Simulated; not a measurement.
# NH3 (ammonia) at HF/3-21G

Aim: the electronic atomisation energy of NH3 (ammonia) at HF/3-21G, from 3 runs. 

The calculation is run with an electronic-structure code.

29 further runs of the same task are left out: 29 set aside as unsound or not needed.

## 1. Starting point

NH3 has 4 atoms, charge 0, and is taken as a singlet. As SMILES, `N`. The coordinates come from a PBE0-D4/def2-TZVP relaxation.

Bond lengths: N1–H2 1.013 Å, N1–H3 1.013 Å, N1–H4 1.013 Å. Angles: H2–N1–H3 107.1°, H2–N1–H4 107.1°, H3–N1–H4 107.1°.

## 2. A single-point energy at HF/3-21G

The input, job.yaml:

```yaml
basis:
  gaussian:
    orbitals: 3-21G.json
crystal:
  periodic: [false, false, false]
  atoms:
    - {symbol: "N", position_ang: [-0.069910, 0.249470, 0.110930]}
    - {symbol: H, position_ang: [0.490470, -0.301820, 0.749180]}
    - {symbol: H, position_ang: [-0.887480, -0.301940, -0.118910]}
    - {symbol: H, position_ang: [0.466920, 0.354280, -0.741200]}
output: {orbitals: {seedname: orbitals}}
accuracy: high
hamiltonian:
  xc: hf
```

The basis set 3-21G is read from a file made from the Basis Set Exchange's data (not shown).

Run with:

```sh
$ dft run job.yaml --threads 1 --pin off --max-ram 3480MiB --events-out events.jsonl --progress --plain --runs-dir runs
```

Standard output:

```text
Warning: RAYON_NUM_THREADS=1 ignored (pool sized by the plan → 1); use --threads N
Functional definition: HF
  name "HF"
  exchange = exact_x
  correlation = 0
291 factors; integrals over basis functions are off by at most 1.6e-9 eV
mean field evaluation 1: about -1519.2221 eV, gradient 2.3e1 eV
mean field evaluation 2: about -1519.2184 eV, gradient 2.3e1 eV
mean field evaluation 4: about -1520.3143 eV, gradient 1.1e0 eV
mean field evaluation 8: about -1520.3190 eV, gradient 6.2e-4 eV
mean field -1520.31900340 eV, -55.8706928658 hartree, gradient 4.3e-8 eV, S^2 0.000000; 0 other end points of the search recorded, 0 dependent functions left out
reference -1520.31900340 eV, -55.8706928658 hartree; 5, 5 occupied and 10, 10 virtual orbitals, 291 factors
Total energy: -1520.31900340 eV, -55.8706928658 hartree
```

Run time: 0.08 s. Hardware: 1 thread of Arm Neoverse V1, shared host.

## 3. The H atom

The input, job.yaml:

```yaml
crystal:
  periodic: [false, false, false]
  atoms:
    - {symbol: H, position_ang: [0.000000, 0.000000, 0.000000]}
basis:
  gaussian:
    orbitals: 3-21G.json
magnetization:
  spin_polarized: true
  initial_magnetization: 1
hamiltonian:
  xc: hf
accuracy: high
```

The basis set 3-21G is read from a file made from the Basis Set Exchange's data (not shown).

Run the same way, it converges to -0.49620 Eh (log not shown).

## 4. The N atom, same level

The input, job.yaml:

```yaml
basis:
  gaussian: {orbitals: 3-21G.json}
crystal:
  periodic: [false, false, false]
  atoms:
    - {symbol: "N", position_ang: [0.000000, 0.000000, 0.000000]}
magnetization: {spin_polarized: true, initial_magnetization: 3}
hamiltonian: {xc: hf}
accuracy: high
```

The basis set 3-21G is read from a file made from the Basis Set Exchange's data (not shown).

Run the same way, it converges to -54.10539 Eh (log not shown).

## 5. Results

Level: HF/3-21G.

```
                     quantity         value
       molecule: total energy  -55.87069 Eh
        molecule: HOMO energy     -10.98 eV
        molecule: LUMO energy       7.31 eV
      molecule: HOMO–LUMO gap      18.29 eV
         H atom: total energy   -0.49620 Eh
                 H atom: ⟨S²⟩         0.750
         N atom: total energy  -54.10539 Eh
                 N atom: ⟨S²⟩         3.752
electronic atomisation energy      7.530 eV
```

**Reading.** Taking the molecule apart into free atoms costs 7.53 eV (726 kJ/mol), before zero-point energy and without spin-orbit coupling. Hartree–Fock lacks the correlation of the bonding pairs, which as a rule makes this value much too low; in minimal bases other errors can mask that. The basis has no polarisation functions, which makes bonds too weak.
